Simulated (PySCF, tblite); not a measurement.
**C₂H₁₂Ge₂O₂Si: geometry, infrared bands and NMR shifts**

Aim: predict the infrared bands and NMR shifts of C₂H₁₂Ge₂O₂Si (`CO[C@@H]([GeH3])[GeH2][O][SiH3]`).

The runs use tblite 0.8.0 and PySCF 2.14.0, with density-fitted response routines of our own; the level of theory stands in each step. All values are computed, except where a source is named. Atoms count from 0, in the outputs and in this text.

## Step 1: Starting geometry

19 atoms, charge 0, multiplicity 1; geometry from: force field or distance geometry start.

Bonds of the start (Å): C0–O1 1.42, O1–C2 1.42, C2–Ge3 1.96, C2–Ge4 1.95, Ge4–O5 1.79, O5–Si6 1.72, C0–H7 1.11, C0–H8 1.11, C0–H9 1.11, C2–H10 1.11, Ge3–H11 1.54, Ge3–H12 1.54, Ge3–H13 1.55, Ge4–H14 1.55, Ge4–H15 1.55, Si6–H16 1.46, Si6–H17 1.46, Si6–H18 1.48.

## Step 2: Relaxing the molecule with GFN2-xTB

What the job is given:

```
{"job": {"kind": "relax", "xc": "GFN2-xTB", "basis": "xTB"}, "charge": 0, "multiplicity": 1}
C     -1.835400    -1.947100    -0.306500
O     -1.964200    -0.577600     0.032300
C     -0.714300     0.074000    -0.142200
Ge    -1.081100     1.938700    -0.618700
Ge     0.305000     0.045300     1.521600
O      1.742200     1.105800     1.377300
Si     2.884700     0.241200     0.421700
H     -2.790200    -2.450400    -0.052000
H     -1.027300    -2.449100     0.267700
H     -1.679600    -2.060000    -1.394700
H     -0.116300    -0.352100    -0.976100
H      0.260300     2.672000    -0.812500
H     -1.911000     1.983100    -1.910700
H     -1.874100     2.603400     0.532700
H     -0.599200     0.590000     2.657300
H      0.710600    -1.406300     1.880700
H      2.370300     0.060700    -0.937100
H      4.132600     1.003000     0.351100
H      3.177100    -1.065300     1.041800
```

Started as:

```
$ OMP_NUM_THREADS=1 python probes_run.py task.json out
```

The driver reads the jobs from task.json and runs them one after another.

Output:

```text
step      E/eV     max force
  0    -656.89541    2.290
  1    -657.04618    1.518
  2    -657.13871    1.207
  3    -657.16751    0.637
  4    -657.21556    0.404
  5    -657.23207    0.360
  6    -657.26236    0.343
  7    -657.28076    0.306
  8    -657.29993    0.315
  9    -657.31812    0.338
 10    -657.34053    0.349
 11    -657.36314    0.328
 12    -657.38319    0.251
 13    -657.39627    0.240
 14    -657.40509    0.196
 15    -657.41259    0.174
 16    -657.41977    0.219
 17    -657.42714    0.226
 18    -657.43422    0.212
 19    -657.44110    0.226
 20    -657.44882    0.217
 21    -657.45692    0.262
 22    -657.46401    0.253
 23    -657.46937    0.152
 24    -657.47329    0.151
 25    -657.47646    0.105
 26    -657.47913    0.125
 27    -657.48136    0.111
 28    -657.48348    0.119
 29    -657.48571    0.124
 30    -657.48812    0.156
 31    -657.49083    0.153
 32    -657.49357    0.116
 33    -657.49592    0.122
 34    -657.49787    0.100
 35    -657.49962    0.104
 36    -657.50152    0.084
 37    -657.50381    0.110
 38    -657.50549    0.100
 39    -657.50705    0.090
 40    -657.50857    0.098
 41    -657.50985    0.075
 42    -657.51083    0.080
 43    -657.51167    0.102
 44    -657.51257    0.092
 45    -657.51351    0.060
 46    -657.51407    0.051
 47    -657.51444    0.046
 48    -657.51464    0.030
 49    -657.51482    0.034
 50    -657.51501    0.036
 51    -657.51519    0.031
 52    -657.51535    0.032
 53    -657.51550    0.030
 54    -657.51566    0.036
 55    -657.51588    0.036
 56    -657.51615    0.038
 57    -657.51646    0.040
 58    -657.51685    0.046
 59    -657.51738    0.078
 60    -657.51786    0.106
 61    -657.51524    0.298
 62    -657.51939    0.085
 63    -657.52017    0.065
 64    -657.52187    0.205
 65    -657.52328    0.059
 66    -657.52413    0.059
 67    -657.52282    0.293
 68    -657.52673    0.066
 69    -657.52770    0.064
 70    -657.52950    0.096
 71    -657.53028    0.078
 72    -657.53131    0.076
 73    -657.53216    0.062
 74    -657.53286    0.051
 75    -657.53329    0.047
 76    -657.53385    0.058
 77    -657.53451    0.056
 78    -657.53519    0.053
 79    -657.53581    0.061
 80    -657.53642    0.051
 81    -657.53696    0.045
 82    -657.53737    0.043
 83    -657.53767    0.038
 84    -657.53797    0.036
 85    -657.53834    0.036
 86    -657.53880    0.048
 87    -657.53932    0.070
 88    -657.53984    0.058
 89    -657.54029    0.039
 90    -657.54064    0.030
 91    -657.54093    0.036
 92    -657.54121    0.034
 93    -657.54149    0.038
 94    -657.54174    0.034
 95    -657.54194    0.026
 96    -657.54207    0.023
 97    -657.54219    0.023
 98    -657.54228    0.024
 99    -657.54237    0.021
100    -657.54245    0.023
101    -657.54253    0.022
102    -657.54265    0.022
103    -657.54278    0.030
104    -657.54287    0.026
105    -657.54291    0.015
106    -657.54294    0.016
107    -657.54299    0.019
108    -657.54305    0.031
109    -657.54314    0.038
110    -657.54324    0.030
111    -657.54331    0.021
112    -657.54337    0.021
113    -657.54345    0.031
114    -657.54358    0.046
115    -657.54374    0.049
116    -657.54390    0.037
117    -657.54401    0.025
118    -657.54409    0.023
119    -657.54417    0.026
120    -657.54425    0.024
121    -657.54431    0.021
122    -657.54437    0.020
123    -657.54444    0.021
124    -657.54453    0.020
125    -657.54459    0.016
126    -657.54463    0.012
127    -657.54465    0.012
128    -657.54468    0.012
129    -657.54472    0.018
130    -657.54479    0.026
131    -657.54490    0.028
132    -657.54503    0.026
133    -657.54518    0.027
134    -657.54534    0.030
135    -657.54554    0.036
136    -657.54581    0.041
137    -657.54617    0.053
138    -657.54655    0.049
139    -657.54686    0.036
140    -657.54710    0.038
141    -657.54731    0.035
142    -657.54756    0.041
143    -657.54788    0.046
144    -657.54818    0.043
145    -657.54834    0.036
146    -657.54842    0.025
147    -657.54848    0.020
148    -657.54854    0.016
149    -657.54865    0.018
150    -657.54869    0.014
151    -657.54874    0.013
152    -657.54877    0.012
153    -657.54882    0.015
154    -657.54886    0.016
155    -657.54891    0.020
156    -657.54897    0.021
157    -657.54909    0.029
158    -657.54930    0.037
159    -657.54964    0.043
160    -657.55004    0.039
161    -657.55042    0.034
162    -657.55070    0.034
163    -657.55100    0.041
164    -657.55144    0.055
165    -657.55194    0.059
166    -657.55240    0.050
167    -657.55275    0.059
168    -657.55300    0.063
169    -657.55325    0.045
170    -657.55356    0.050
171    -657.55384    0.032
172    -657.55412    0.022
173    -657.55429    0.026
174    -657.55438    0.024
175    -657.55447    0.021
176    -657.55456    0.023
177    -657.55466    0.022
178    -657.55481    0.016
179    -657.55486    0.024
180    -657.55491    0.021
181    -657.55497    0.018
182    -657.55501    0.019
183    -657.55506    0.014
184    -657.55509    0.017
185    -657.55511    0.014
186    -657.55514    0.011
187    -657.55516    0.011
188    -657.55519    0.014
189    -657.55523    0.022
190    -657.55529    0.025
191    -657.55539    0.030
192    -657.55554    0.039
193    -657.55568    0.036
194    -657.55585    0.037
195    -657.55599    0.046
196    -657.55624    0.047
197    -657.55641    0.048
198    -657.55672    0.038
199    -657.55694    0.041
200    -657.55706    0.056
201    -657.55729    0.035
202    -657.55750    0.032
203    -657.55781    0.035
204    -657.55801    0.031
205    -657.55820    0.029
206    -657.55847    0.035
207    -657.55867    0.036
208    -657.55886    0.039
209    -657.55904    0.032
210    -657.55922    0.029
211    -657.55934    0.034
212    -657.55946    0.029
213    -657.55955    0.019
214    -657.55959    0.015
215    -657.55963    0.013
216    -657.55966    0.013
217    -657.55968    0.012
218    -657.55970    0.010
219    -657.55973    0.011
220    -657.55976    0.015
221    -657.55980    0.018
222    -657.55984    0.019
223    -657.55990    0.020
224    -657.55996    0.024
225    -657.56002    0.022
226    -657.56008    0.017
227    -657.56014    0.021
228    -657.56020    0.021
229    -657.56026    0.024
230    -657.56033    0.023
231    -657.56039    0.016
232    -657.56045    0.021
233    -657.56051    0.030
234    -657.56058    0.022
235    -657.56065    0.022
236    -657.56070    0.020
237    -657.56074    0.020
238    -657.56081    0.021
239    -657.56090    0.031
240    -657.56102    0.035
241    -657.56114    0.028
242    -657.56124    0.029
243    -657.56132    0.022
244    -657.56140    0.018
245    -657.56148    0.021
246    -657.56155    0.021
247    -657.56159    0.016
248    -657.56163    0.015
249    -657.56166    0.013
250    -657.56168    0.014
251    -657.56169    0.009
```

Step by step: (not every step is listed)

| step | energy from step 0 (eV) | largest force (eV/Å) |
| --- | --- | --- |
| 0 | 0.0000 | 2.2898 |
| 1 | -0.1508 | 1.5182 |
| 2 | -0.2433 | 1.2068 |
| 3 | -0.2721 | 0.6365 |
| 4 | -0.3202 | 0.4042 |
| 5 | -0.3367 | 0.3600 |
| 6 | -0.3669 | 0.3432 |
| 7 | -0.3854 | 0.3062 |
| 8 | -0.4045 | 0.3150 |
| 31 | -0.5954 | 0.1533 |
| 54 | -0.6203 | 0.0356 |
| 77 | -0.6391 | 0.0561 |
| 100 | -0.6470 | 0.0228 |
| 123 | -0.6490 | 0.0206 |
| 146 | -0.6530 | 0.0249 |
| 169 | -0.6578 | 0.0454 |
| 192 | -0.6601 | 0.0387 |
| 215 | -0.6642 | 0.0132 |
| 238 | -0.6654 | 0.0206 |
| 246 | -0.6661 | 0.0212 |
| 247 | -0.6662 | 0.0162 |
| 248 | -0.6662 | 0.0153 |
| 249 | -0.6662 | 0.0135 |
| 250 | -0.6663 | 0.0143 |
| 251 | -0.6663 | 0.0092 |

Distances of close pairs at the start and the end, largest changes first:

```
   bond  before (Å)  after (Å)  change (Å)
Ge4–Si6       2.811      3.216      +0.404
 O5–Si6       1.722      1.622      -0.100
Ge3–H13       1.548      1.493      -0.055
 C2–Ge4       1.951      2.001      +0.050
 Ge4–O5       1.792      1.742      -0.050
Ge3–H11       1.541      1.496      -0.045
Ge3–H12       1.536      1.496      -0.040
Ge4–H14       1.551      1.516      -0.035
```

The final coordinates are the input of the step that follows.

## Step 3: Harmonic vibrations with GFN2-xTB

What the job is given:

```
{"job": {"kind": "ir", "xc": "GFN2-xTB", "basis": "xTB"}, "charge": 0, "multiplicity": 1}
C     -2.399095    -1.789394    -0.086319
O     -2.063803    -0.436713    -0.245000
C     -0.673791    -0.167978    -0.284843
Ge    -0.733958     1.763632    -0.702959
Ge     0.323271    -0.561444     1.404918
O      2.013106    -0.279269     1.087407
Si     3.100635     0.697077     0.384039
H     -3.481261    -1.856421    -0.184766
H     -2.098834    -2.158581     0.902601
H     -1.920431    -2.406327    -0.856537
H     -0.195563    -0.740291    -1.094225
H      0.594223     2.388396    -0.990087
H     -1.628607     1.922241    -1.891283
H     -1.370730     2.476830     0.443615
H     -0.045999     0.332113     2.572224
H      0.378143    -2.004138     1.877644
H      2.943279     0.599122    -1.072672
H      2.880722     2.080772     0.817517
H      4.368891     0.149624     0.852606
```

Output:

```text
mode    cm-1     km/mol
  1      11.5      0.25
  2      49.2      1.24
  3      61.8      2.83
  4      80.6      1.30
  5      82.0      2.12
  6     103.7      1.16
  7     121.8      1.46
  8     141.9      3.34
  9     154.6      4.23
 10     205.5      5.27
 11     258.8      3.64
 12     352.3      4.90
 13     389.3     32.98
 14     413.2     44.09
 15     453.1      9.26
 16     518.6     63.88
 17     589.4     47.43
 18     615.0    133.20
 19     627.6     28.38
 20     632.7     55.84
 21     674.1    518.20
 22     721.9     47.88
 23     754.4    326.62
 24     759.6    185.15
 25     786.9    245.36
 26     796.1    294.25
 27     823.2    283.89
 28     832.9    134.11
 29     854.2    110.49
 30     951.5    351.65
 31     963.0     31.29
 32    1048.8     36.38
 33    1096.1     69.82
 34    1130.8      3.08
 35    1158.8      3.15
 36    1249.9     24.06
 37    1403.3      0.10
 38    1464.0      6.62
 39    1478.8      5.17
 40    1826.1    315.72
 41    1895.2    514.83
 42    1983.8    123.13
 43    2070.4    477.55
 44    2082.2    398.26
 45    2186.6    382.03
 46    2212.1    218.70
 47    2286.2    275.82
 48    2804.5     63.53
 49    2894.9     60.97
 50    2917.5     39.37
 51    3024.5     16.74
```

Which atoms move in the most intense modes:

```csv
cm⁻¹,km/mol,atoms
674,518.2,H15 58 %
754,326.6,"H12 29 %, H11 29 %, H13 24 %"
952,351.6,"O5 72 %, Si6 20 %"
1826,315.7,"H15 64 %, H14 35 %"
1895,514.8,"H14 64 %, H15 34 %"
2070,477.6,"H12 54 %, H11 44 %"
2082,398.3,"H13 75 %, H11 15 %"
2187,382.0,"H16 79 %, H17 16 %"
```

## Step 4: Nuclear shieldings: PBE0/pcSseg-1

Settings changed since step 3:

```diff
@@ -1,2 +1,2 @@
-{"job": {"kind": "ir", "xc": "GFN2-xTB", "basis": "xTB"}, "charge": 0, "multiplicity": 1}
+{"job": {"kind": "nmr", "xc": "PBE0", "basis": "pcSseg-1"}, "charge": 0, "multiplicity": 1}
 C     -2.399095    -1.789394    -0.086319
```

Level: GIAO PBE0/pcSseg-1 NMR shielding, non-relativistic, gas phase.

Output:

```text
coarse grid: 71632 points
cycle   1  E = -4675.7691147147  dE = -7.185e-01  |g| = 1.497e+00  |ddm| = 4.059e+00
cycle   2  E = -4675.3895841714  dE =  3.795e-01  |g| = 2.012e+00  |ddm| = 2.214e+00
cycle   3  E = -4675.9708046973  dE = -5.812e-01  |g| = 3.712e-01  |ddm| = 1.711e+00
cycle   4  E = -4675.9932734163  dE = -2.247e-02  |g| = 1.009e-01  |ddm| = 2.856e-01
cycle   5  E = -4675.9943218142  dE = -1.048e-03  |g| = 2.838e-02  |ddm| = 8.105e-02
cycle   6  E = -4675.9944677690  dE = -1.460e-04  |g| = 8.670e-03  |ddm| = 2.847e-02
cycle   7  E = -4675.9944793605  dE = -1.159e-05  |g| = 1.414e-03  |ddm| = 6.888e-03
cycle   8  E = -4675.9944797476  dE = -3.870e-07  |g| = 4.297e-04  |ddm| = 1.651e-03
final grid: 147304 points
cycle   9  E = -4675.9944552955  dE = -5.264e-09  |g| = 6.151e-04  |ddm| = 1.613e-03
cycle  10  E = -4675.9944551886  dE =  1.069e-07  |g| = 9.227e-04  |ddm| = 1.264e-03
cycle  11  E = -4675.9944553835  dE = -1.950e-07  |g| = 4.335e-05  |ddm| = 7.418e-04
cycle  12  E = -4675.9944553838  dE = -2.747e-10  |g| = 9.571e-06  |ddm| = 3.811e-05
converged SCF energy = -4675.9944553838

GIAO shielding tensors (ppm)
atom      isotropic    diamagn.    paramagn.     s11        s22        s33       span
  0 C      121.712     245.607    -123.895     88.348     95.215    181.572     93.224
  1 O      322.899     398.222     -75.323    296.940    330.192    341.566     44.626
  2 C      118.347     255.403    -137.056     74.848     91.870    188.324    113.477
  3 Ge    1551.450    2756.295   -1204.845   1457.099   1521.561   1675.691    218.592
  4 Ge    1370.502    2756.566   -1386.064   1299.145   1326.640   1485.722    186.578
  5 O      352.739     403.595     -50.856    251.658    390.426    416.132    164.473
  6 Si     385.990     880.209    -494.219    344.553    353.360    460.059    115.506
  7 H       27.832      28.163      -0.331     23.439     24.987     35.069     11.630
  8 H       28.250      30.169      -1.920     23.517     27.013     34.219     10.701
  9 H       28.421      29.884      -1.464     24.867     25.768     34.627      9.761
 10 H       27.690      34.802      -7.112     25.637     27.492     29.940      4.303
 11 H       27.632      30.875      -3.243     20.319     23.635     38.944     18.625
 12 H       27.899      29.811      -1.912     21.039     22.834     39.824     18.785
 13 H       28.012      30.378      -2.365     21.513     23.532     38.992     17.479
 14 H       26.414      29.838      -3.424     21.000     21.587     36.654     15.654
 15 H       25.839      29.371      -3.532     18.466     22.128     36.922     18.456
 16 H       26.667      31.101      -4.434     22.890     25.817     31.295      8.405
 17 H       26.621      30.012      -3.391     23.201     25.328     31.335      8.135
 18 H       26.565      28.591      -2.025     22.505     24.472     32.719     10.214
```

Run time: 2.1 min. Hardware: 1 thread of Arm Neoverse N1, shared host; peak memory 1.1 GiB.

Shifts follow as δ = σ(reference) − σ, with reference shieldings (ppm) from runs at the same level and on the same kind of geometry: 1H TMS 31.72, 13C TMS 186.9, 29Si TMS 349.2, 17O H2O 336.1, 73Ge GeMe4 1331. The references are single molecules in the gas phase, so shifts against H2O, NH3, PH3, H3PO4 or CFCl3 are not on the usual liquid scales and can be off by tens of ppm. Atoms listed in one row are averaged.

```
        atoms                                 environment  σ (ppm)  δ (ppm)
           C2                 sp3 CH bonded to 2 Ge and O    118.3     68.6
           C0                   methyl carbon bonded to O    121.7     65.2
          H15      hydrogen on a germanium bonded to C, O    25.84     5.88
          H14      hydrogen on a germanium bonded to C, O    26.41     5.30
H16, H17, H18           hydrogen on a silicon bonded to O    26.62     5.10
          H10  hydrogen on an sp3 CH bonded to 2 Ge and O    27.69     4.03
H11, H12, H13         hydrogen on a germanium bonded to C    27.85     3.87
   H7, H8, H9     hydrogen on a methyl carbon bonded to O    28.17     3.55
           O1                                ether oxygen    322.9     13.2
           O5                     oxygen bonded to Ge, Si    352.7    -16.7
          Ge4               germanium bonded to C, O, 2 H     1371      -40
          Ge3                  germanium bonded to C, 3 H     1551     -220
          Si6                    silicon bonded to O, 3 H    386.0    -36.8
```

Charges from the same density, by scheme (e):

```
atoms  Mulliken    IAO  Hirshfeld  ESP fit
   C0     -0.01  -0.20      -0.04    -0.14
   O1     -0.51  -0.38      -0.14    -0.26
   C2     -0.47  -0.39      -0.11    -0.16
  Ge3      0.31   0.49       0.29     0.22
  Ge4      0.78   0.83       0.40     0.50
   O5     -0.84  -0.86      -0.33    -0.49
  Si6      0.72   0.87       0.36     0.59
```

Mayer bond orders: C0–O1 0.92, O1–C2 0.84, C2–Ge3 0.84, C2–Ge4 0.83, Ge4–O5 0.74, O5–Si6 0.97.

The fields below are evaluated on a grid from the run's orbitals.

Frontier orbitals at PBE0/pcSseg-1, with the share of their density that lies nearest to each atom:

```csv
orbital,energy (eV),lies on
HOMO,-7.20,O1 39 %; C2 16 %; Ge4 9 %
LUMO,-0.16,"Ge4 15 %; O5 13 %; H14, H15 about 8 % each"
```

ELF in a plane through or near 7 of the atoms.

Ten even steps from ' ' (0.00) to '@' (1.00):
```
                                                        
                                                        
                            ::++==..                    
                    ..    ..%%@@@@@@--                  
                  ##@@%%----@@@@@@@@##                  
                ::@@@@@@##..::%%@@%%..                  
                  @@@@@@==::--::::                      
          ..::..  ..**%%==..::++..::##**..              
        ..==**++--      ::++%%##==##@@##..  ==--        
        ..==**::::..      --::%%**####**--@@@@@@::      
        ::--  ##**--==::..--##**==--**::--@@@@@@++      
      ++@@@@==++::%%%%##::::++++..  ==::::%%@@@@..      
    ::@@@@@@@@==--%%##%%::::--::    ##%%**......        
    ..@@@@@@@@::..##%%**..--##**    ++%%++              
      --@@@@%%    --==..  ##@@@@::    ::..              
                        ..%%@@@@--                      
                          ..--..                        
                                                        
                                                        
                                                        
```
The map spans 13.4 Å across and 11.4 Å up, centred on the molecule. Atoms in the plane (x, y in Å): C0 (2.9, -0.6), C2 (0.7, 0.3), Si6 (-3.1, -0.5), H7 (3.9, -0.3), H11 (-1.4, 2.3), H12 (0.9, 3.1), H18 (-4.1, -1.6).

log10 of the density (e/Å³) in the same plane.

Ten even steps from ' ' (-4.0) to '@' (2.4):
```
                                                        
                          ..........                    
                    ....::::::--::::..                  
                ..::::::----======--::..                
              ..::--========++**++==--..                
            ..::--==++**++******++==--::..              
        ....::::--==++**++**##++====----::              
      ..::----------====++++**++++++++==--::....        
    ..::--==========----==++**********++==----::..      
    ..::--==++++++====--==++**@@****##**++++++==::..    
    ..::==++++%%##++++====++****++++********++==--..    
  ..::--==++++##********++++++++====++##**++++==::..    
  ..::--++****++++**##**++++++======++**++==----..      
  ..::--==++++====++++++====++==----======--::..        
    ..::----------==============----------::..          
      ....::::......::::--------::::......              
                      ..::::::::....                    
                          ......                        
                                                        
                                                        
```
The map spans 13.4 Å across and 11.4 Å up, centred on the molecule. Atoms in the plane (x, y in Å): C0 (2.9, -0.6), C2 (0.7, 0.3), Si6 (-3.1, -0.5), H7 (3.9, -0.3), H11 (-1.4, 2.3), H12 (0.9, 3.1), H18 (-4.1, -1.6).

On the surface of density 0.002 e/bohr³ the electrostatic potential runs from -1.08 V near O1 to 1.28 V near H8.

## Step 5: Summary of results

```
                                                              quantity                                   value
                             strongest single infrared mode (GFN2-xTB)                    674 cm⁻¹, 518 km/mol
                                          zero-point energy (GFN2-xTB)                           75.8 kcal/mol
                                13C shifts against TMS (PBE0/pcSseg-1)                          68.6, 65.2 ppm
1H shifts against TMS (PBE0/pcSseg-1, means over atoms taken as alike)  5.88, 5.30, 5.10, 4.03, 3.87, 3.55 ppm
                                17O shifts against H2O (PBE0/pcSseg-1)                         13.2, -16.7 ppm
                             73Ge shifts against GeMe4 (PBE0/pcSseg-1)                           -40, -220 ppm
                               29Si shifts against TMS (PBE0/pcSseg-1)                               -36.8 ppm
                                 surface potential, least and greatest                      -1.08 V and 1.28 V
```

**Reading.** Over 251 steps the energy fell by 0.666 eV; of the close pairs, Ge4–Si6 changed most, 2.811 to 3.216 Å. No mode is imaginary among the 51: a minimum at this level. The strongest single mode, at 674 cm⁻¹, moves mainly H15. GFN2-xTB is a fitted tight-binding method: band positions and strengths are rough. Its intensities can rank the bands wrongly. At PBE0/pcSseg-1: Shielding is most anisotropic at Ge3 (span 219 ppm, paramagnetic term -1205 ppm). Spin-orbit coupling is left out, which matters for shieldings and couplings at and beside the heavy atoms.
